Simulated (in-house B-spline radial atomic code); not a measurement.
# No⁵⁵⁺: binding energies from hole states

Wanted: ΔSCF binding energies of No⁵⁵⁺.

Program: in-house B-spline radial atomic code version 1. Level of theory: Dirac-Hartree-Fock, average of configuration, Fermi nucleus, basis-set limit. These are calculated values, not measurements, unless marked.

### 1 The atom as given

| Item | Value |
| --- | --- |
| element | nobelium (Z = 102) |
| charge | +55 |
| electrons | 47 |
| configuration | [Kr] 4d10 4f1 |
| Hamiltonian | Dirac-Coulomb |
| nucleus | Fermi, rms radius 5.899 fm |

Outer shells as boxes (Hund's rule):

[Kr] 4d10 4f1
```
[Kr] core
4d [↑↓][↑↓][↑↓][↑↓][↑↓]
4f [↑ ][  ][  ][  ][  ][  ][  ]
```

The boxes draw the filling by Hund's rule, which heavy ions in jj coupling don't follow; these runs average over all states of the configuration.

The run's settings:

```ini
Z = 102
electrons = 47.0
configuration = [Kr] 4d10 4f1
hamiltonian = dirac
method = hf
spin_polarised = False
nucleus = fermi
rms_radius = 5.8989240695087215
mass_number = 259
atomic_mass = 259.100998364
speed_of_light = 137.035999084
```

From the earlier run of the reference: total energy -34560.140056 hartree. Levels, eight at most:

```tsv
orbital	occupation	energy (eV)	<r> (bohr)
3d5/2	6	-7583.53	0.1223
4s1/2	2	-4658.79	0.2564
4p1/2	2	-4455.21	0.2517
4p3/2	4	-3954.08	0.2823
4d3/2	4	-3640.57	0.2708
4d5/2	6	-3546.59	0.2792
4f5/2	0.428571	-3202.51	0.2514
4f7/2	0.571429	-3173.85	0.2550
```

### 2 The 1s hole

Changes to the settings of step 1:

```diff
@@ -1,4 +1,4 @@
 Z = 102
-electrons = 47.0
-configuration = [Kr] 4d10 4f1
+electrons = 46.0
+configuration = 1s1 2s2 2p6 3s2 3p6 3d10 4s2 4p6 4d10 4f1
 hamiltonian = dirac
```

The program writes no log. Results of the run, from its result record (rounded, main fields):

```text
status: converged
iterations: 8
energy [hartree]: {"total": -28931.9590426, "kinetic": 37435.1884648, "nuclear": -72536.0732065, "coulomb": 6525.82636428, "exact_exchange": -356.900665219}
breit [hartree]: {"gaunt": 31.92771, "retardation": -4.148539, "frequency_dependence": -0.9183178}
qed [hartree]: {"self_energy": 34.54473, "uehling": -9.934821, "wichmann_kroll": 0.5867708}
recoil [hartree]: 0.03745825
total_with_corrections [hartree]: -28879.8640543
orbitals [hartree, bohr; first row names the columns]:
  - ["name", "occ", "eps", "<r>"]
  - ["1s1/2", 1.0, -5708.7745, 0.0116]
  - ["2s1/2", 2.0, -1210.187, 0.047413]
  - ["2p1/2", 2.0, -1181.7092, 0.037576]
  - ["2p3/2", 4.0, -934.25653, 0.049248]
  - ["3s1/2", 2.0, -397.35232, 0.12318]
  - ["3p1/2", 2.0, -382.69909, 0.11451]
  - ["3p3/2", 4.0, -322.51895, 0.13448]
  - ["3d3/2", 4.0, -298.15241, 0.1151]
  - ["3d5/2", 6.0, -286.73642, 0.12082]
  - ["4s1/2", 2.0, -176.07962, 0.25345]
  - ["4p1/2", 2.0, -168.98578, 0.24808]
  - ["4p3/2", 4.0, -149.78234, 0.2786]
  - ["4d3/2", 4.0, -138.17215, 0.26686]
  - ["4d5/2", 6.0, -134.53715, 0.27527]
  - ["4f5/2", 0.42857, -121.69867, 0.24761]
  - ["4f7/2", 0.57143, -120.58448, 0.25129]
sum_r [bohr^k]: {"-1": 711.3573, "1": 7.663349, "2": 1.889992}
energy_minus_base [hartree]: 5628.18101
energy_minus_base_with_corrections [hartree]: 5588.97163
```

Wall time 0.54 s (1 thread, shared host).

energy_minus_base is the energy less that of the reference run.

### 3 The 2s hole

Changes to the settings of step 2:

```diff
@@ -2,3 +2,3 @@
 electrons = 46.0
-configuration = 1s1 2s2 2p6 3s2 3p6 3d10 4s2 4p6 4d10 4f1
+configuration = 1s2 2s1 2p6 3s2 3p6 3d10 4s2 4p6 4d10 4f1
 hamiltonian = dirac
```

Main fields:

```text
status: converged
iterations: 8
energy [hartree]: {"total": -33374.314479, "kinetic": 43749.1181223, "nuclear": -83425.787307, "coulomb": 6713.77409912, "exact_exchange": -411.419393367}
breit [hartree]: {"gaunt": 56.48198, "retardation": -5.797725, "frequency_dependence": -1.722222}
qed [hartree]: {"self_energy": 50.50496, "uehling": -14.94963, "wichmann_kroll": 0.8877946}
recoil [hartree]: 0.03882295
total_with_corrections [hartree]: -33288.8704942
orbitals [hartree, bohr; first row names the columns]:
  - ["name", "occ", "eps", "<r>"]
  - ["1s1/2", 2.0, -5654.108, 0.011619]
  - ["2s1/2", 1.0, -1203.6389, 0.047794]
  - ["2p1/2", 2.0, -1168.2233, 0.03794]
  - ["2p3/2", 4.0, -927.3404, 0.049537]
  - ["3s1/2", 2.0, -395.56002, 0.12358]
  - ["3p1/2", 2.0, -380.40956, 0.11515]
  - ["3p3/2", 4.0, -321.38921, 0.13493]
  - ["3d3/2", 4.0, -297.88202, 0.11532]
  - ["3d5/2", 6.0, -286.58674, 0.12099]
  - ["4s1/2", 2.0, -175.55057, 0.25416]
  - ["4p1/2", 2.0, -168.3081, 0.24905]
  - ["4p3/2", 4.0, -149.43125, 0.27925]
  - ["4d3/2", 4.0, -138.07399, 0.26714]
  - ["4d5/2", 6.0, -134.47837, 0.27546]
  - ["4f5/2", 0.42857, -121.78192, 0.24745]
  - ["4f7/2", 0.57143, -120.66513, 0.25113]
sum_r [bohr^k]: {"-1": 818.2268, "1": 7.643745, "2": 1.894143}
energy_minus_base [hartree]: 1185.82558
energy_minus_base_with_corrections [hartree]: 1179.96519
```

It took 0.55 s on 1 thread, shared host.

### 4 The 2p1/2 hole

In configurations, a minus sign after the shell means j = l − 1/2 and a plus sign j = l + 1/2; the count of electrons follows.

Changes to the settings of step 3:

```diff
@@ -2,3 +2,3 @@
 electrons = 46.0
-configuration = 1s2 2s1 2p6 3s2 3p6 3d10 4s2 4p6 4d10 4f1
+configuration = 1s2 2s2 2p-1 2p+4 3s2 3p6 3d10 4s2 4p6 4d10 4f1
 hamiltonian = dirac
```

Main fields:

```text
status: converged
iterations: 8
energy [hartree]: {"total": -33409.9991001, "kinetic": 43803.1082786, "nuclear": -83481.6782008, "coulomb": 6681.24855223, "exact_exchange": -412.677730067}
breit [hartree]: {"gaunt": 54.03615, "retardation": -5.594396, "frequency_dependence": -1.70043}
qed [hartree]: {"self_energy": 53.42454, "uehling": -15.81398, "wichmann_kroll": 0.9319047}
recoil [hartree]: 0.04323482
total_with_corrections [hartree]: -33324.672078
orbitals [hartree, bohr; first row names the columns]:
  - ["name", "occ", "eps", "<r>"]
  - ["1s1/2", 2.0, -5660.9842, 0.011609]
  - ["2s1/2", 2.0, -1203.6686, 0.047636]
  - ["2p1/2", 1.0, -1172.8692, 0.038057]
  - ["2p3/2", 4.0, -930.14396, 0.049452]
  - ["3s1/2", 2.0, -396.17737, 0.12351]
  - ["3p1/2", 2.0, -380.33301, 0.11503]
  - ["3p3/2", 4.0, -321.75428, 0.13479]
  - ["3d3/2", 4.0, -297.83134, 0.11532]
  - ["3d5/2", 6.0, -286.75388, 0.12088]
  - ["4s1/2", 2.0, -175.72115, 0.25395]
  - ["4p1/2", 2.0, -168.30275, 0.24902]
  - ["4p3/2", 4.0, -149.54161, 0.27905]
  - ["4d3/2", 4.0, -138.06359, 0.26714]
  - ["4d5/2", 6.0, -134.53299, 0.27532]
  - ["4f5/2", 0.42857, -121.76105, 0.24749]
  - ["4f7/2", 0.57143, -120.64708, 0.25116]
sum_r [bohr^k]: {"-1": 818.7972, "1": 7.649403, "2": 1.893321}
energy_minus_base [hartree]: 1150.14096
energy_minus_base_with_corrections [hartree]: 1144.16361
```

Wall time 0.6 s (1 thread, shared host).

Radial density 4πr²n(r) and radial functions P(r) = rR(r):

```tsv
r (bohr)	4πr²n	2p3/2	4f7/2
0.00100	40.56	0.0309	0.0000
0.00144	60.75	0.0594	0.0000
0.00207	87.03	0.1129	0.0000
0.00297	117.4	0.2110	0.0000
0.00426	145.9	0.3864	0.0000
0.00612	162.7	0.6901	0.0001
0.00880	158.2	1.1855	0.0005
0.0126	138.6	1.9131	0.0019
0.0182	132.5	2.8751	0.0069
0.0261	161.3	3.8169	0.0237
0.0375	184.7	4.3039	0.0760
0.0538	164.7	3.8452	0.2191
0.0773	176.1	2.4721	0.5516
0.111	186.9	1.0040	1.1499
0.160	103.2	0.2098	1.8712
0.229	99.30	0.0181	2.1513
0.329	65.63	0.0002	1.5548
0.473	8.128	-0.0001	0.5817
0.680	0.1124	0.0000	0.0839
0.977	7.940e-05	0.0000	0.0030
```

Clear maxima of the radial density (full grid of the record): 0.0073, 0.037, 0.093, 0.23 bohr.

X-ray form factor of the spherical density:

```tsv
sinθ/λ (1/Å)	f (electrons)
0	46.000
0.1	45.861
0.2	45.447
0.3	44.770
0.4	43.847
0.6	41.367
0.8	38.251
1	34.779
1.4	27.824
1.8	22.061
2.5	15.914
4	10.148
6	5.540
```

### 5 The 2p3/2 hole

Changes to the settings of step 4:

```diff
@@ -2,3 +2,3 @@
 electrons = 46.0
-configuration = 1s2 2s2 2p-1 2p+4 3s2 3p6 3d10 4s2 4p6 4d10 4f1
+configuration = 1s2 2s2 2p-2 2p+3 3s2 3p6 3d10 4s2 4p6 4d10 4f1
 hamiltonian = dirac
```

Main fields:

```text
status: converged
iterations: 8
energy [hartree]: {"total": -33648.2822848, "kinetic": 44786.7560493, "nuclear": -84740.6673711, "coulomb": 6723.5695424, "exact_exchange": -417.940505435}
breit [hartree]: {"gaunt": 56.51203, "retardation": -5.581892, "frequency_dependence": -1.316288}
qed [hartree]: {"self_energy": 53.60785, "uehling": -16.02865, "wichmann_kroll": 0.9471303}
recoil [hartree]: 0.04160804
total_with_corrections [hartree]: -33560.100507
orbitals [hartree, bohr; first row names the columns]:
  - ["name", "occ", "eps", "<r>"]
  - ["1s1/2", 2.0, -5652.2192, 0.011616]
  - ["2s1/2", 2.0, -1201.3646, 0.047692]
  - ["2p1/2", 2.0, -1168.7118, 0.037959]
  - ["2p3/2", 3.0, -928.36308, 0.049721]
  - ["3s1/2", 2.0, -395.7842, 0.12362]
  - ["3p1/2", 2.0, -380.36044, 0.11517]
  - ["3p3/2", 4.0, -321.22291, 0.13485]
  - ["3d3/2", 4.0, -297.91598, 0.11531]
  - ["3d5/2", 6.0, -286.44055, 0.12106]
  - ["4s1/2", 2.0, -175.60566, 0.25411]
  - ["4p1/2", 2.0, -168.29345, 0.24908]
  - ["4p3/2", 4.0, -149.38582, 0.2793]
  - ["4d3/2", 4.0, -138.08669, 0.26711]
  - ["4d5/2", 6.0, -134.44147, 0.27554]
  - ["4f5/2", 0.42857, -121.78735, 0.24744]
  - ["4f7/2", 0.57143, -120.6678, 0.25113]
sum_r [bohr^k]: {"-1": 831.1437, "1": 7.643084, "2": 1.894475}
energy_minus_base [hartree]: 911.857771
energy_minus_base_with_corrections [hartree]: 908.73518
```

Wall time 0.55 s (1 thread, shared host).

### 6 The 3s hole

Changes to the settings of step 5:

```diff
@@ -2,3 +2,3 @@
 electrons = 46.0
-configuration = 1s2 2s2 2p-2 2p+3 3s2 3p6 3d10 4s2 4p6 4d10 4f1
+configuration = 1s2 2s2 2p6 3s1 3p6 3d10 4s2 4p6 4d10 4f1
 hamiltonian = dirac
```

Main fields:

```text
status: converged
iterations: 8
energy [hartree]: {"total": -34172.6791749, "kinetic": 45122.5171171, "nuclear": -85716.8435693, "coulomb": 6851.25794235, "exact_exchange": -429.610664985}
breit [hartree]: {"gaunt": 59.3881, "retardation": -6.079978, "frequency_dependence": -1.676721}
qed [hartree]: {"self_energy": 53.11195, "uehling": -15.74634, "wichmann_kroll": 0.9320495}
recoil [hartree]: 0.04006332
total_with_corrections [hartree]: -34082.7100481
orbitals [hartree, bohr; first row names the columns]:
  - ["name", "occ", "eps", "<r>"]
  - ["1s1/2", 2.0, -5640.5969, 0.011619]
  - ["2s1/2", 2.0, -1194.7938, 0.04783]
  - ["2p1/2", 2.0, -1159.9663, 0.038077]
  - ["2p3/2", 4.0, -920.99027, 0.049709]
  - ["3s1/2", 1.0, -394.2797, 0.12435]
  - ["3p1/2", 2.0, -377.65234, 0.11572]
  - ["3p3/2", 4.0, -319.29238, 0.1356]
  - ["3d3/2", 4.0, -295.81445, 0.11607]
  - ["3d5/2", 6.0, -284.78953, 0.1217]
  - ["4s1/2", 2.0, -175.03831, 0.25461]
  - ["4p1/2", 2.0, -167.74806, 0.24987]
  - ["4p3/2", 4.0, -148.97478, 0.28005]
  - ["4d3/2", 4.0, -137.62992, 0.26807]
  - ["4d5/2", 6.0, -134.08933, 0.27632]
  - ["4f5/2", 0.42857, -121.71091, 0.24792]
  - ["4f7/2", 0.57143, -120.60763, 0.25155]
sum_r [bohr^k]: {"-1": 840.7071, "1": 7.596, "2": 1.892301}
energy_minus_base [hartree]: 387.460881
energy_minus_base_with_corrections [hartree]: 386.125639
```

Run time: 0.55 s. Hardware: 1 thread, shared host.

### 7 The 3p1/2 hole

Changes to the settings of step 6:

```diff
@@ -2,3 +2,3 @@
 electrons = 46.0
-configuration = 1s2 2s2 2p6 3s1 3p6 3d10 4s2 4p6 4d10 4f1
+configuration = 1s2 2s2 2p6 3s2 3p-1 3p+4 3d10 4s2 4p6 4d10 4f1
 hamiltonian = dirac
```

Main fields:

```text
status: converged
iterations: 8
energy [hartree]: {"total": -34188.8049132, "kinetic": 45146.6431815, "nuclear": -85744.7120724, "coulomb": 6839.48119161, "exact_exchange": -430.217213854}
breit [hartree]: {"gaunt": 58.89863, "retardation": -6.045637, "frequency_dependence": -1.69378}
qed [hartree]: {"self_energy": 53.78464, "uehling": -15.94999, "wichmann_kroll": 0.9421864}
recoil [hartree]: 0.04114643
total_with_corrections [hartree]: -34098.827724
orbitals [hartree, bohr; first row names the columns]:
  - ["name", "occ", "eps", "<r>"]
  - ["1s1/2", 2.0, -5641.9902, 0.011618]
  - ["2s1/2", 2.0, -1195.7119, 0.047784]
  - ["2p1/2", 2.0, -1160.18, 0.038107]
  - ["2p3/2", 4.0, -921.63181, 0.049697]
  - ["3s1/2", 2.0, -393.72414, 0.12406]
  - ["3p1/2", 1.0, -378.65844, 0.11602]
  - ["3p3/2", 4.0, -319.87835, 0.13549]
  - ["3d3/2", 4.0, -295.62852, 0.11602]
  - ["3d5/2", 6.0, -285.11559, 0.12164]
  - ["4s1/2", 2.0, -175.19253, 0.25467]
  - ["4p1/2", 2.0, -167.65479, 0.24966]
  - ["4p3/2", 4.0, -149.04885, 0.27995]
  - ["4d3/2", 4.0, -137.6531, 0.268]
  - ["4d5/2", 6.0, -134.13788, 0.27622]
  - ["4f5/2", 0.42857, -121.68433, 0.24797]
  - ["4f7/2", 0.57143, -120.64749, 0.25141]
sum_r [bohr^k]: {"-1": 840.9857, "1": 7.60154, "2": 1.892976}
energy_minus_base [hartree]: 371.335142
energy_minus_base_with_corrections [hartree]: 370.007963
```

Run time: 0.57 s. Hardware: 1 thread, shared host.

### 8 The 3p3/2 hole

Changes to the settings of step 7:

```diff
@@ -2,3 +2,3 @@
 electrons = 46.0
-configuration = 1s2 2s2 2p6 3s2 3p-1 3p+4 3d10 4s2 4p6 4d10 4f1
+configuration = 1s2 2s2 2p6 3s2 3p-2 3p+3 3d10 4s2 4p6 4d10 4f1
 hamiltonian = dirac
```

Main fields:

```text
status: converged
iterations: 8
energy [hartree]: {"total": -34246.6040817, "kinetic": 45386.2658692, "nuclear": -86064.004373, "coulomb": 6863.67365321, "exact_exchange": -432.539231083}
breit [hartree]: {"gaunt": 59.42896, "retardation": -6.044153, "frequency_dependence": -1.5828}
qed [hartree]: {"self_energy": 53.83553, "uehling": -16.00944, "wichmann_kroll": 0.9463247}
recoil [hartree]: 0.04068435
total_with_corrections [hartree]: -34155.9889765
orbitals [hartree, bohr; first row names the columns]:
  - ["name", "occ", "eps", "<r>"]
  - ["1s1/2", 2.0, -5639.7447, 0.011619]
  - ["2s1/2", 2.0, -1194.5984, 0.047802]
  - ["2p1/2", 2.0, -1159.5158, 0.038079]
  - ["2p3/2", 4.0, -920.39345, 0.049753]
  - ["3s1/2", 2.0, -393.26919, 0.12411]
  - ["3p1/2", 2.0, -377.78028, 0.11577]
  - ["3p3/2", 3.0, -319.57214, 0.136]
  - ["3d3/2", 4.0, -295.60655, 0.11614]
  - ["3d5/2", 6.0, -284.39207, 0.12175]
  - ["4s1/2", 2.0, -175.08327, 0.25484]
  - ["4p1/2", 2.0, -167.69937, 0.24996]
  - ["4p3/2", 4.0, -148.89127, 0.27983]
  - ["4d3/2", 4.0, -137.5746, 0.26819]
  - ["4d5/2", 6.0, -134.02278, 0.27649]
  - ["4f5/2", 0.42857, -121.67188, 0.24805]
  - ["4f7/2", 0.57143, -120.52829, 0.25179]
sum_r [bohr^k]: {"-1": 844.1171, "1": 7.587651, "2": 1.890334}
energy_minus_base [hartree]: 313.535974
energy_minus_base_with_corrections [hartree]: 312.84671
```

Run time: 0.55 s. Hardware: 1 thread, shared host.

### 9 The 3d3/2 hole

Changes to the settings of step 8:

```diff
@@ -2,3 +2,3 @@
 electrons = 46.0
-configuration = 1s2 2s2 2p6 3s2 3p-2 3p+3 3d10 4s2 4p6 4d10 4f1
+configuration = 1s2 2s2 2p6 3s2 3p6 3d-3 3d+6 4s2 4p6 4d10 4f1
 hamiltonian = dirac
```

Main fields:

```text
status: converged
iterations: 8
energy [hartree]: {"total": -34271.0221387, "kinetic": 45415.4060728, "nuclear": -86100.0919008, "coulomb": 6846.86749321, "exact_exchange": -433.203803913}
breit [hartree]: {"gaunt": 59.63353, "retardation": -6.110092, "frequency_dependence": -1.665372}
qed [hartree]: {"self_energy": 53.97302, "uehling": -16.01082, "wichmann_kroll": 0.9465399}
recoil [hartree]: 0.04069028
total_with_corrections [hartree]: -34180.2146457
orbitals [hartree, bohr; first row names the columns]:
  - ["name", "occ", "eps", "<r>"]
  - ["1s1/2", 2.0, -5639.6837, 0.01162]
  - ["2s1/2", 2.0, -1195.3937, 0.047803]
  - ["2p1/2", 2.0, -1159.9009, 0.038078]
  - ["2p3/2", 4.0, -921.39489, 0.049717]
  - ["3s1/2", 2.0, -394.10705, 0.12403]
  - ["3p1/2", 2.0, -377.84663, 0.11572]
  - ["3p3/2", 4.0, -319.92528, 0.13548]
  - ["3d3/2", 3.0, -296.15477, 0.11656]
  - ["3d5/2", 6.0, -285.21239, 0.12161]
  - ["4s1/2", 2.0, -175.2038, 0.25467]
  - ["4p1/2", 2.0, -167.76375, 0.24984]
  - ["4p3/2", 4.0, -149.04382, 0.27997]
  - ["4d3/2", 4.0, -137.59433, 0.26762]
  - ["4d5/2", 6.0, -134.15342, 0.2762]
  - ["4f5/2", 0.42857, -121.62162, 0.24812]
  - ["4f7/2", 0.57143, -120.65102, 0.25139]
sum_r [bohr^k]: {"-1": 844.4708, "1": 7.601181, "2": 1.892978}
energy_minus_base [hartree]: 289.117917
energy_minus_base_with_corrections [hartree]: 288.621041
```

Run time: 0.54 s. Hardware: 1 thread, shared host.

### 10 Binding energies

| hole | ΔSCF (eV) | with Breit, QED, recoil (eV) | −ε of the parent (eV) | −ε less ΔSCF (eV) |
| --- | --- | --- | --- | --- |
| 1s | 153150.6 | 152083.7 | 153232.4 | 81.74 |
| 2s | 32268.0 | 32108.5 | 32303.8 | 35.89 |
| 2p1/2 | 31296.9 | 31134.3 | 31339.4 | 42.49 |
| 2p3/2 | 24812.9 | 24727.9 | 24847.0 | 34.13 |
| 3s | 10543.3 | 10507.0 | 10554.8 | 11.43 |
| 3p1/2 | 10104.5 | 10068.4 | 10117.4 | 12.87 |
| 3p3/2 | 8531.75 | 8512.99 | 8541.71 | 9.96 |
| 3d3/2 | 7867.30 | 7853.78 | 7880.03 | 12.73 |

What this shows: Relaxation of the remaining electrons brings each binding energy under −ε, by 81.7 eV for 1s and 12.73 eV for 3d3/2. The difference of the 1s and 2p3/2 holes gives a Kα1 line at 127355.7 eV for this charge state (with Breit, QED and recoil). The spin-orbit splitting of the 2p hole is 6406.33 eV with those corrections. Values are for the free ion, measured from the vacuum level.
